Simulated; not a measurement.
# A two-dimensional sheet of C of the honeycomb type: a line through an energy map, part 2 of 2

One line of a two-coordinate grid on a two-dimensional sheet of C of the honeycomb type (2 atoms in the cell): lattice constant a of the sheet (both vectors scaled alike) is varied, at buckling: height of C1 above C2 = 0.429 Å.

DFT r2SCAN, scalar-relativistic, plane waves, PAW. The steps go on from the part before.

## 7. Grid point (2.526 Å, 0.429 Å)

Contents of input.yaml:

```yaml
crystal:
  lattice:
    - [2.526, 0.0, 0.0]
    - [-1.263, 2.18758017, 0.0]
    - [0.0, 0.0, 28.0]
  atoms:
    - { symbol: C, position: [0.3333333333, 0.6666666667, 0.5076607143] }
    - { symbol: C, position: [0.6666666667, 0.3333333333, 0.4923392857] }
  periodic: [true, true, false]
basis:
  ecutwfc: 500
kpoints:
  mp_grid: { grid: [21, 21, 1] }
hamiltonian:
  xc: r2scan
scf:
  occupations: { method: gaussian, width: 0.1 }
output:
  forces: true
  stress: true
  eigenvalues: true
```

Command:

```console
$ dft run input.yaml --threads 4 --pin off --max-ram 12288MiB --backend cpu --events-out ev --progress --plain --runs-dir out
```

Output, shortened:

```text
Warning: RAYON_NUM_THREADS=4 ignored (pool sized by the plan → 4); use --threads N
[...]
Pseudopotentials: kind: paw
Pseudopotential: C, paw, valence charge 4, recommended cutoff 500 eV (meta_gga), C.paw
Functional definition: r2SCAN
[...]
Crystal: 2 atoms, lattice volume = 154.723 Å³
Basis set: ecut = 500 eV, 3925 PW (Γ), exchange–correlation on 80×80×864 points (64 copies of the dense FFT grid, shifted against one another)
Bands: 8, of which v1, the nominal top of the filled ones, is band 4 counted from 1 (3 counted from 0)
Symmetry: 12 space group operations
Space group: P-3m1 (ITA 164), of the structure as read, at distance tolerance 5.4e-5 Å
k-points: 48 of 441
[...]
SCF iter   1: F=—  HF=-501.549824 eV  |F-HF|=—  |Δ(HF+E_count)|=         —  Δρ=2.67e-3  dr2=3.67e-3  dr2_τ=2.32e-1  ethr=1.77e-3  ⟨swp⟩=7.8  Hψ=3824  notcnv=0
[...]
SCF iter   6: F=-501.589341 eV  HF=-501.589341 eV  |F-HF|=3.73e-10  |Δ(HF+E_count)|=   1.93e-9  Δρ=1.91e-7  dr2=2.07e-11  dr2_τ=2.02e-12  ethr=7.77e-12  ⟨swp⟩=8.5  Hψ=2824  notcnv=0
[...]
SCF converged after 6 iterations
Free energy (F): -501.589341 eV
[...]
E sigma→0 (E₀):  -501.589085 eV
Entropy (-TS):   -0.000512 eV (-0.256 meV/atom)
Fermi energy:    -4.970256 eV
[...]
--- Forces (eV/Å), atoms counted from 1 ---
  atom   1  C     -0.00000000    -0.00000000    -7.48937954
  atom   2  C      0.00000000     0.00000000     7.48937954
[...]
--- 2D stress c σ (N/m, compression-positive) ---
       -8.062732      -0.000000      -0.000000
       -0.000000      -8.062732      -0.000000
        0.000000       0.000000       0.000000
  P = ½ c Tr σ = -8.0627 N/m
--- Band table (eV; the first three rows and the last of 48) ---
  k-point 0: bands = ["-24.1443", "-11.8710", "-6.3837", "-6.3837", "-1.9714 (-1.9714°)", "0.0419 (-0.0077°)", "0.2698", "0.6322"]
[...]
  ° read free of the cell's end (the report's vacuum.weakly_bound_levels)
```

Wall time 1.1 s (4 threads of AMD EPYC 9R45 (Zen 5), shared host); peak memory 0.84 GiB.

This gives work function 4.97 eV.

## 8. Grid point (2.589 Å, 0.429 Å)

input.yaml, as its differences from that of step 7:

```diff
@@ -2,4 +2,4 @@
   lattice:
-    - [2.526, 0.0, 0.0]
-    - [-1.263, 2.18758017, 0.0]
+    - [2.589, 0.0, 0.0]
+    - [-1.2945, 2.2421397704, 0.0]
     - [0.0, 0.0, 28.0]
```

Command:

```console
$ dft run input.yaml --threads 4 --pin off --max-ram 12288MiB --backend cpu --events-out ev --progress --plain --runs-dir out
```

Output, shortened:

```text
[...]
SCF converged after 6 iterations
Free energy (F): -501.391997 eV
[...]
E sigma→0 (E₀):  -501.391741 eV
Entropy (-TS):   -0.000512 eV (-0.256 meV/atom)
Fermi energy:    -5.167792 eV
[...]
--- Forces (eV/Å), atoms counted from 1 ---
  atom   1  C     -0.00000000    -0.00000000    -7.18913608
  atom   2  C      0.00000000     0.00000000     7.18913608
[...]
--- 2D stress c σ (N/m, compression-positive) ---
      -14.297380      -0.000000      -0.000000
       -0.000000     -14.297380      -0.000000
        0.000000       0.000000       0.000000
  P = ½ c Tr σ = -14.2974 N/m
--- Band table (eV; the first three rows and the last of 48) ---
  k-point 0: bands = ["-23.7461", "-11.6313", "-6.6836", "-6.6836", "-1.9584 (-1.9584°)", "0.0449 (-0.0066°)", "0.2659", "0.6354"]
[...]
  ° read free of the cell's end (the report's vacuum.weakly_bound_levels)
```

Run time: 1.3 s. Hardware: 4 threads of AMD EPYC 9R45 (Zen 5), shared host; peak memory 0.82 GiB.

This gives work function 5.17 eV.

## 9. Point (2.652 Å, 0.429 Å)

input.yaml, as its differences from that of step 8:

```diff
@@ -2,4 +2,4 @@
   lattice:
-    - [2.589, 0.0, 0.0]
-    - [-1.2945, 2.2421397704, 0.0]
+    - [2.652, 0.0, 0.0]
+    - [-1.326, 2.2966993708, 0.0]
     - [0.0, 0.0, 28.0]
```

Command:

```console
$ dft run input.yaml --threads 4 --pin off --max-ram 12288MiB --backend cpu --events-out ev --progress --plain --runs-dir out
```

Output, shortened:

```text
[...]
SCF converged after 6 iterations
Free energy (F): -501.092344 eV
[...]
E sigma→0 (E₀):  -501.092088 eV
Entropy (-TS):   -0.000512 eV (-0.256 meV/atom)
Fermi energy:    -5.341452 eV
[...]
--- Forces (eV/Å), atoms counted from 1 ---
  atom   1  C     -0.00000000    -0.00000000    -6.82674536
  atom   2  C      0.00000000     0.00000000     6.82674536
[...]
--- 2D stress c σ (N/m, compression-positive) ---
      -19.036065      -0.000000       0.000000
       -0.000000     -19.036065      -0.000000
        0.000000       0.000000       0.000000
  P = ½ c Tr σ = -19.0361 N/m
--- Band table (eV; the first three rows and the last of 48) ---
  k-point 0: bands = ["-23.3624", "-11.4067", "-6.9404", "-6.9404", "-1.9579 (-1.9579°)", "0.0474 (-0.0056°)", "0.2603", "0.6387"]
[...]
  ° read free of the cell's end (the report's vacuum.weakly_bound_levels)
```

Wall time 1.2 s (4 threads of AMD EPYC 9R45 (Zen 5), shared host); peak memory 0.83 GiB.

From the log: work function 5.34 eV.

## 10. Results

This closing draws on all 2 parts.

| lattice constant a of the sheet (both vectors scaled alike) (Å) | step | energy (meV/atom) | slope (meV/atom per Å) | work function of the top face (eV) |
| --- | --- | --- | --- | --- |
| 2.210 | 3 | 793 | −7106 | 3.50 |
| 2.273 | – | 419 | −4845 | 3.87 |
| 2.337 | 4 | 172 | −2914 | 4.20 |
| 2.400 | 5 | 40 | −1323 | 4.49 |
| 2.463 | 6 | 0 | 3 | 4.75 |
| 2.526 | 7 | 36 | 1101 | 4.97 |
| 2.589 | 8 | 135 | 2001 | 5.17 |
| 2.652 | 9 | 284 | 2729 | 5.34 |

Energies count from the lowest point of the line. Rows without a step come from runs not printed here or follow by symmetry. Slopes come from the forces (and the stress, where the cell changes), not from differences of energies.

Along the line the energy is lowest at 2.463 Å. A fit to energies and slopes at the lowest point and its two neighbours puts the minimum at 2.4627 Å, with a curvature of about 19000 meV/atom per Å². The well is lopsided: two grid steps out, the energy rises by 172 meV/atom towards smaller values and 135 meV/atom towards larger ones. The highest point computed, at 2.210 Å, lies 793 meV/atom above the lowest. This is one cut through a surface in two coordinates; the map's lowest point lies off it.
